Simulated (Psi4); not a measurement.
# CH2GeN− (SMILES N#[C][GeH2-]): B3LYP/6-31G(d) (spherical functions)

Aim: the vertical ionisation energy of CH2GeN− at B3LYP/6-31G* (spherical functions), from 2 runs. 

Program for the calculation: Psi4 1.11.

## 1. Starting point

CH2GeN−: 5 atoms, total charge -1, spin state singlet. As SMILES, `N#[C][GeH2-]`. Geometry: a GFN2-xTB relaxation, a rough one for these elements and not checked as a minimum.

Bond lengths: N1–C2 1.158 Å, C2–Ge3 1.974 Å, Ge3–H4 1.680 Å, Ge3–H5 1.680 Å. Angles: N1–C2–Ge3 169.7°, C2–Ge3–H4 88.6°, C2–Ge3–H5 88.8°, H4–Ge3–H5 88.7°.

## 2. Energy and forces at B3LYP/6-31G(d) (spherical functions)

File job.dat:

```
memory 1600 MB

molecule mol {
  -1 1
  N      1.312220    -1.146800     1.308460
  C      0.698540    -0.577140     0.507840
  Ge    -0.115330     0.254410    -1.086220
  H     -1.622730    -0.214430    -0.512130
  H     -0.272690     1.683960    -0.217940
  units angstrom
  symmetry c1
  no_reorient
  no_com
}

set puream true
set e_convergence 1e-09
set d_convergence 1e-08
set scf_type pk
set dft_radial_points 99
set dft_spherical_points 590

gradient('b3lyp/6-31G*')
```

Launch:

```
$ psi4 -i job.dat -o job.out -n 1
```

job.out, shortened:

```text
[...]
  Running in c1 symmetry.
[...]
  Nuclear repulsion =  133.588053856603608
[...]
  Multiplicity = 1
[...]
  Nalpha       = 24
  Nbeta        = 24
[...]
    Number of basis functions: 64
[...]
   @RKS iter   1: -2169.14893896630110   -2.28361e+00   4.33206e-02 ADIIS/DIIS
[...]
   @RKS iter  12: -2170.84086142251772   -1.36424e-12   4.42054e-09 DIIS
[...]
    Orbital Energies [Eh]
    ---------------------
    Doubly Occupied:
       1A   -398.504847     2A    -49.581582     3A    -44.105594
       4A    -44.105290     5A    -44.104401     6A    -14.119326
       7A     -9.999103     8A     -6.009388     9A     -4.181372
      10A     -4.179729    11A     -4.176470    12A     -0.985058
      13A     -0.983337    14A     -0.980956    15A     -0.980185
      16A     -0.978266    17A     -0.689224    18A     -0.357708
      19A     -0.200545    20A     -0.147449    21A     -0.147417
      22A     -0.126112    23A     -0.091531    24A     -0.031706
[...]
  @RKS Final Energy: -2170.84086142251772
   => Energetics <=
    Nuclear Repulsion Energy =            133.5880538566036080
    One-Electron Energy =               -3296.9695429485527711
    Two-Electron Energy =                1066.8107758711269071
    DFT Exchange-Correlation Energy =     -74.2701482016949086
    Empirical Dispersion Energy =           0.0000000000000000
    VV10 Nonlocal Energy =                  0.0000000000000000
    Total Energy =                      -2170.8408614225177189
[...]
 Multipole Moments:
 ------------------------------------------------------------------------------------
     Multipole            Electronic (a.u.)      Nuclear  (a.u.)        Total (a.u.)
 ------------------------------------------------------------------------------------
 L = 1.  Multiply by 2.5417464519 to convert [e a0] to [Debye]
 Dipole X            :        -15.3403875           14.7224783           -0.6179092
 Dipole Y            :          3.9702850           -3.5522883            0.4179967
 Dipole Z            :         44.1607664          -43.9982099            0.1625565
 Magnitude           :                                                    0.7635167
[...]
  -Total Gradient:
     Atom            X                  Y                   Z
    ------   -----------------  -----------------  -----------------
       1       -0.013372327071     0.012986300662    -0.021717317077
       2        0.002170274164    -0.003460542734     0.011768722399
       3        0.021888922004    -0.014391652022    -0.007828491622
       4       -0.009115570043    -0.002967798421     0.008102339962
       5       -0.001571109321     0.007834993649     0.009675575887
[...]
```

Run time: 16 s. Hardware: 1 thread of Intel Xeon Platinum 8259CL at 2.50GHz (Skylake/Cascade Lake), shared host; peak memory 0.66 GiB.

## 3. Doublet neutral CH2GeN: the energy at UB3LYP/6-31G(d) (spherical functions)

File ch2gen.py:

```python
import psi4

psi4.set_memory(1600000000)
psi4.set_num_threads(1)
psi4.set_output_file('output.dat', False)

mol = psi4.geometry("""
0 2
N      1.312220    -1.146800     1.308460
C      0.698540    -0.577140     0.507840
Ge    -0.115330     0.254410    -1.086220
H     -1.622730    -0.214430    -0.512130
H     -0.272690     1.683960    -0.217940
symmetry c1
""")

options = {'reference': 'uks', 'puream': True, 'e_convergence': 1e-09, 'd_convergence': 1e-08, 'scf_type': 'pk', 'dft_radial_points': 99, 'dft_spherical_points': 590, 'maxiter': 200}
psi4.set_options(options)

e_tot = psi4.energy("b3lyp/6-31G*")
print(f'b3lyp/6-31G* energy: {e_tot:.10f} Eh')
```

Launch:

```
$ python ch2gen.py
```

output.dat, shortened:

```text
[...]
  Running in c1 symmetry.
[...]
  Nuclear repulsion =  133.588053856603636
[...]
  Multiplicity = 2
[...]
  Nalpha       = 24
  Nbeta        = 23
[...]
    Number of basis functions: 64
[...]
   @UKS iter   1: -2169.24299365378920   -2.37766e+00   4.24065e-02 DIIS/ADIIS
[...]
   @UKS iter  15: -2170.72093700317646   -6.36646e-12   6.59509e-09 DIIS
[...]
   @S^2 Observed:                7.554615337E-01
[...]
    Orbital Energies [Eh]
    ---------------------
    Alpha Occupied:
       1A   -398.783139     2A    -49.858701     3A    -44.383076
       4A    -44.382342     5A    -44.381864     6A    -14.341467
       7A    -10.211886     8A     -6.287628     9A     -4.459174
      10A     -4.457644    11A     -4.455594    12A     -1.262320
      13A     -1.260512    14A     -1.260146    15A     -1.257784
      16A     -1.257652    17A     -0.904653    18A     -0.605761
      19A     -0.426097    20A     -0.367568    21A     -0.365474
      22A     -0.342149    23A     -0.322848    24A     -0.300960
    Alpha Virtual:
      25A     -0.026080    26A     -0.025323    27A      0.041280
[...]
  @UKS Final Energy: -2170.72093700317646
   => Energetics <=
    Nuclear Repulsion Energy =            133.5880538566036364
    One-Electron Energy =               -3284.9570150584822841
    Two-Electron Energy =                1054.6876604430904081
    DFT Exchange-Correlation Energy =     -74.0396362443880918
    Empirical Dispersion Energy =           0.0000000000000000
    VV10 Nonlocal Energy =                  0.0000000000000000
    Total Energy =                      -2170.7209370031764593
[...]
 Multipole Moments:
 ------------------------------------------------------------------------------------
     Multipole            Electronic (a.u.)      Nuclear  (a.u.)        Total (a.u.)
 ------------------------------------------------------------------------------------
 L = 1.  Multiply by 2.5417464519 to convert [e a0] to [Debye]
 Dipole X            :         -1.0202656            0.5016064           -0.5186592
 Dipole Y            :          1.7825927           -1.2023966            0.5801961
 Dipole Z            :         -6.6404956            5.3277568           -1.3127388
 Magnitude           :                                                    1.5260793
[...]
```

Standard output:

```text
b3lyp/6-31G* energy: -2170.7209370032 Eh
```

It took 23 s on 1 thread of Intel Xeon Platinum 8259CL at 2.50GHz (Skylake/Cascade Lake), shared host; peak memory 0.66 GiB.

## 4. Results

At B3LYP/6-31G* (spherical functions):

| quantity | value |
| --- | --- |
| singlet CH2GeN−: total energy | -2170.84086 Eh |
| singlet CH2GeN−: HOMO energy | -0.86 eV |
| singlet CH2GeN−: LUMO energy | 5.37 eV |
| singlet CH2GeN−: HOMO–LUMO gap (to an unbound level, set by the basis) | 6.23 eV |
| singlet CH2GeN−: largest force on an atom | 1.472 eV/Å |
| doublet neutral CH2GeN: total energy | -2170.72094 Eh |
| doublet neutral CH2GeN: dipole moment | 3.88 D |
| doublet neutral CH2GeN: HOMO energy (highest over α and β) | -8.19 eV |
| doublet neutral CH2GeN: LUMO energy (lowest over α and β) | -5.67 eV |
| doublet neutral CH2GeN: ⟨S²⟩ | 0.755 |
| vertical ionisation energy (to the doublet neutral) | 3.263 eV |

In words: The vertical ionisation energy comes to 3.26 eV (75 kcal/mol). The largest force (singlet CH2GeN−) is 1.47 eV/Å: the shape isn't a stationary point for this species at this level. The negative HOMO energy of the first species, 0.86 eV, lies 2.40 eV below that difference.
